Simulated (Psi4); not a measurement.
# ZrO2 (zirconia) at TPSSh/def2-TZVP (core potential)

What is the vertical singlet–triplet gap of ZrO2 (zirconia) at TPSSh/def2-TZVP (core potential)? 

The calculation is run with Psi4 1.11.

1 further run of the same task is left out (set aside as unsound or not needed).

### 1 Starting point

The species is ZrO2 (3 atoms), meant as a singlet with charge 0. SMILES: `[O]=[Zr]=[O]`. The coordinates come from a PBE0-D4/def2-TZVP relaxation.

Bond lengths: O1–Zr2 1.761 Å, Zr2–O3 1.761 Å. Angles: O1–Zr2–O3 107.9°.

### 2 A single-point energy at TPSSh/def2-TZVP (core potential)

Contents of o2zr.xyz:

```xyz
3
O2Zr
O      0.654500     1.252500     0.388400
Zr     0.348500    -0.481700     0.351800
O     -1.003000    -0.770800    -0.740100
```

Contents of calc.py:

```python
import psi4

psi4.set_memory('1600 MB')
psi4.set_num_threads(1)
psi4.set_output_file('o2zr.out', False)

with open('o2zr.xyz') as f:
    atoms = ''.join(f.readlines()[2:])
geom = psi4.geometry('0 1\n' + atoms + 'symmetry c1\nno_reorient\nno_com')

psi4.set_options({
    'puream': True,
    'e_convergence': 1e-09,
    'd_convergence': 1e-08,
    'scf_type': 'pk',
    'dft_radial_points': 99,
    'dft_spherical_points': 590,
})

e, wfn = psi4.energy('tpssh/def2-TZVP', return_wfn=True)
psi4.oeprop(wfn, 'DIPOLE', 'LOWDIN_CHARGES', 'MULLIKEN_CHARGES', title='TPSSH')
print(f'total energy {e:.8f} hartree = {e * 27.211386:.5f} eV')
for k, v in sorted(psi4.core.scalar_variables().items()):
    print(f'{k:45s} {v:18.10f}')
```

The run is started by

```sh
$ python calc.py
```

o2zr.out:

```text
[...]
    !!!  WARNING: ECP capability is in beta. Please check occupations closely.  !!!
[...]
  Running in c1 symmetry.
[...]
  Nuclear repulsion =   69.572827701783439
[...]
  Multiplicity = 1
[...]
  Nalpha       = 14
  Nbeta        = 14
[...]
    Number of basis functions: 102
[...]
   @RKS iter   1:  -196.69707376691284    1.15328e-01   1.48586e-02 DIIS/ADIIS
[...]
   @RKS iter  13:  -197.60411413383383   -4.54747e-12   4.54915e-09 DIIS
[...]
    Orbital Energies [Eh]
    ---------------------
    Doubly Occupied:
       1A    -18.986459     2A    -18.986457     3A     -2.059779
       4A     -1.233559     5A     -1.226070     6A     -1.215239
       7A     -0.796726     8A     -0.781913     9A     -0.296336
      10A     -0.283738    11A     -0.280176    12A     -0.263742
      13A     -0.246410    14A     -0.216668
[...]
  @RKS Final Energy:  -197.60411413383383
   => Energetics <=
    Nuclear Repulsion Energy =             69.5728277017834387
    One-Electron Energy =                -426.2446672792618756
    Two-Electron Energy =                 180.0577449380658948
    DFT Exchange-Correlation Energy =     -20.9900194944213077
    Empirical Dispersion Energy =           0.0000000000000000
    VV10 Nonlocal Energy =                  0.0000000000000000
    Total Energy =                       -197.6041141338338321
[...]
 Multipole Moments:
 ------------------------------------------------------------------------------------
     Multipole            Electronic (a.u.)      Nuclear  (a.u.)        Total (a.u.)
 ------------------------------------------------------------------------------------
 L = 1.  Multiply by 2.5417464519 to convert [e a0] to [Debye]
 Dipole X            :         -1.0923106            2.6342782            1.5419676
 Dipole Y            :          1.5097699           -3.6411243           -2.1313544
 Dipole Z            :         -1.1043090            2.6607344            1.5564254
 Magnitude           :                                                    3.0565987
[...]
  Mulliken Charges: (a.u.)
   Center  Symbol    Alpha    Beta     Spin     Total
       1     O     4.31651  4.31651  0.00000 -0.63303
       2    ZR     5.36698  5.36698  0.00000  1.26605
       3     O     4.31651  4.31651  0.00000 -0.63302
   Total alpha = 14.00000, Total beta = 14.00000, Total charge = -0.00000
  Lowdin Charges: (a.u.)
   Center  Symbol    Alpha    Beta     Spin     Total
       1     O     4.18276  4.18276  0.00000 -0.36553
       2    ZR     5.63447  5.63447  0.00000  0.73105
       3     O     4.18276  4.18276  0.00000 -0.36552
[...]
```

Standard output:

```text
total energy -197.60411413 hartree = -5377.08182 eV
CURRENT ENERGY                                   -197.6041141338
CURRENT REFERENCE ENERGY                         -197.6041141338
DD SOLVATION ENERGY                                 0.0000000000
DFT FUNCTIONAL TOTAL ENERGY                      -197.6041141338
DFT TOTAL ENERGY                                 -197.6041141338
DFT VV10 ENERGY                                     0.0000000000
DFT XC ENERGY                                     -20.9900194944
GRID ELECTRONS ALPHA                               13.9999986707
GRID ELECTRONS BETA                                13.9999986707
GRID ELECTRONS TOTAL                               27.9999973414
NUCLEAR REPULSION ENERGY                           69.5728277018
ONE-ELECTRON ENERGY                              -426.2446672793
PCM POLARIZATION ENERGY                             0.0000000000
PE ENERGY                                           0.0000000000
SCF ITERATION ENERGY                             -197.6041141338
SCF ITERATIONS                                     13.0000000000
SCF TOTAL ENERGY                                 -197.6041141338
TWO-ELECTRON ENERGY                               180.0577449381
XC GRID RADIAL POINTS                              99.0000000000
XC GRID SPHERICAL POINTS                          590.0000000000
XC GRID TOTAL POINTS                           169838.0000000000
```

Wall time 50 s (1 thread of Intel Xeon Platinum 8259CL at 2.50GHz (Skylake/Cascade Lake), shared host); peak memory 0.68 GiB.

### 3 The triplet: energy and forces at UTPSSh/def2-TZVP (core potential)

Contents of run.py:

```python
import psi4

psi4.set_memory('1600 MB')
psi4.set_num_threads(1)
psi4.set_output_file('psi4.out', False)

m = psi4.geometry("""
0 3
O      0.654500     1.252500     0.388400
Zr     0.348500    -0.481700     0.351800
O     -1.003000    -0.770800    -0.740100
symmetry c1
""")

psi4.set_options({
    'basis': 'def2-TZVP',
    'reference': 'uks',
    'puream': True,
    'e_convergence': 1e-09,
    'd_convergence': 1e-08,
    'scf_type': 'pk',
    'dft_radial_points': 99,
    'dft_spherical_points': 590,
    'maxiter': 100,
})

result = psi4.gradient("tpssh")
print('gradient / Eh bohr^-1')
print(result.np.round(6))
```

The run is started by

```sh
$ python run.py
```

psi4.out:

```text
[...]
    !!!  WARNING: ECP capability is in beta. Please check occupations closely.  !!!
[...]
  Running in c1 symmetry.
[...]
  Nuclear repulsion =   69.572827701783453
[...]
  Multiplicity = 3
[...]
  Nalpha       = 15
  Nbeta        = 13
[...]
    Number of basis functions: 102
[...]
   @UKS iter   1:  -197.10238786064662   -2.41007e-01   1.02028e-02 ADIIS/DIIS
[...]
   @UKS iter  19:  -197.52896537765858   -1.50635e-12   9.14264e-09 DIIS
[...]
   @S^2 Observed:                2.018016921E+00
[...]
    Orbital Energies [Eh]
    ---------------------
    Alpha Occupied:
       1A    -19.084118     2A    -19.084114     3A     -2.096952
       4A     -1.283806     5A     -1.264618     6A     -1.241537
       7A     -0.891190     8A     -0.874141     9A     -0.403632
      10A     -0.355143    11A     -0.347889    12A     -0.340191
      13A     -0.333534    14A     -0.320259    15A     -0.171218
    Alpha Virtual:
      16A     -0.095130    17A     -0.088552    18A     -0.023591
      19A     -0.021305    20A     -0.003193    21A      0.019843
      22A      0.030050    23A      0.051230    24A      0.084003
      25A      0.108983    26A      0.134348    27A      0.139548
[...]
  @UKS Final Energy:  -197.52896537765858
   => Energetics <=
    Nuclear Repulsion Energy =             69.5728277017834529
    One-Electron Energy =                -424.5095710381963272
    Two-Electron Energy =                 178.2859510085008878
    DFT Exchange-Correlation Energy =     -20.8781730497466071
    Empirical Dispersion Energy =           0.0000000000000000
    VV10 Nonlocal Energy =                  0.0000000000000000
    Total Energy =                       -197.5289653776585794
[...]
 Multipole Moments:
 ------------------------------------------------------------------------------------
     Multipole            Electronic (a.u.)      Nuclear  (a.u.)        Total (a.u.)
 ------------------------------------------------------------------------------------
 L = 1.  Multiply by 2.5417464519 to convert [e a0] to [Debye]
 Dipole X            :         13.0643507          -12.0894938            0.9748569
 Dipole Y            :        -12.8255738           11.8685603           -0.9570135
 Dipole Z            :         -0.0000001            0.0000000           -0.0000001
 Magnitude           :                                                    1.3660969
[...]
  -Total Gradient:
     Atom            X                  Y                   Z
    ------   -----------------  -----------------  -----------------
       1       -0.004968751431    -0.050917520588    -0.000000003218
       2       -0.045822356595     0.044980828552     0.000000001106
       3        0.050820312805     0.005907977833     0.000000002110
[...]
```

Standard output:

```text
gradient / Eh bohr^-1
[[-0.004969 -0.050918 -0.      ]
 [-0.045822  0.044981  0.      ]
 [ 0.05082   0.005908  0.      ]]
```

Run time: 93 s. Hardware: 1 thread of Intel Xeon Platinum 8259CL at 2.50GHz (Skylake/Cascade Lake), shared host; peak memory 0.66 GiB.

### 4 Outcome

At TPSSh/def2-TZVP (core potential):

| quantity | value |
| --- | --- |
| singlet: total energy | -197.60411 Eh |
| singlet: dipole moment | 7.77 D |
| singlet: HOMO energy | -5.90 eV |
| singlet: LUMO energy | -3.10 eV |
| singlet: HOMO–LUMO gap | 2.80 eV |
| triplet: total energy | -197.52897 Eh |
| triplet: dipole moment | 3.47 D |
| triplet: HOMO energy (highest over α and β) | -4.66 eV |
| triplet: ⟨S²⟩ | 2.018 |
| triplet: largest force on an atom | 3.302 eV/Å |
| vertical energy of the triplet above the singlet | 2.045 eV |

What this shows: At this shape the triplet lies 2.04 eV (47 kcal/mol) above the singlet. Mulliken charges (singlet) run from -0.63 on O1 to +1.27 on Zr2.
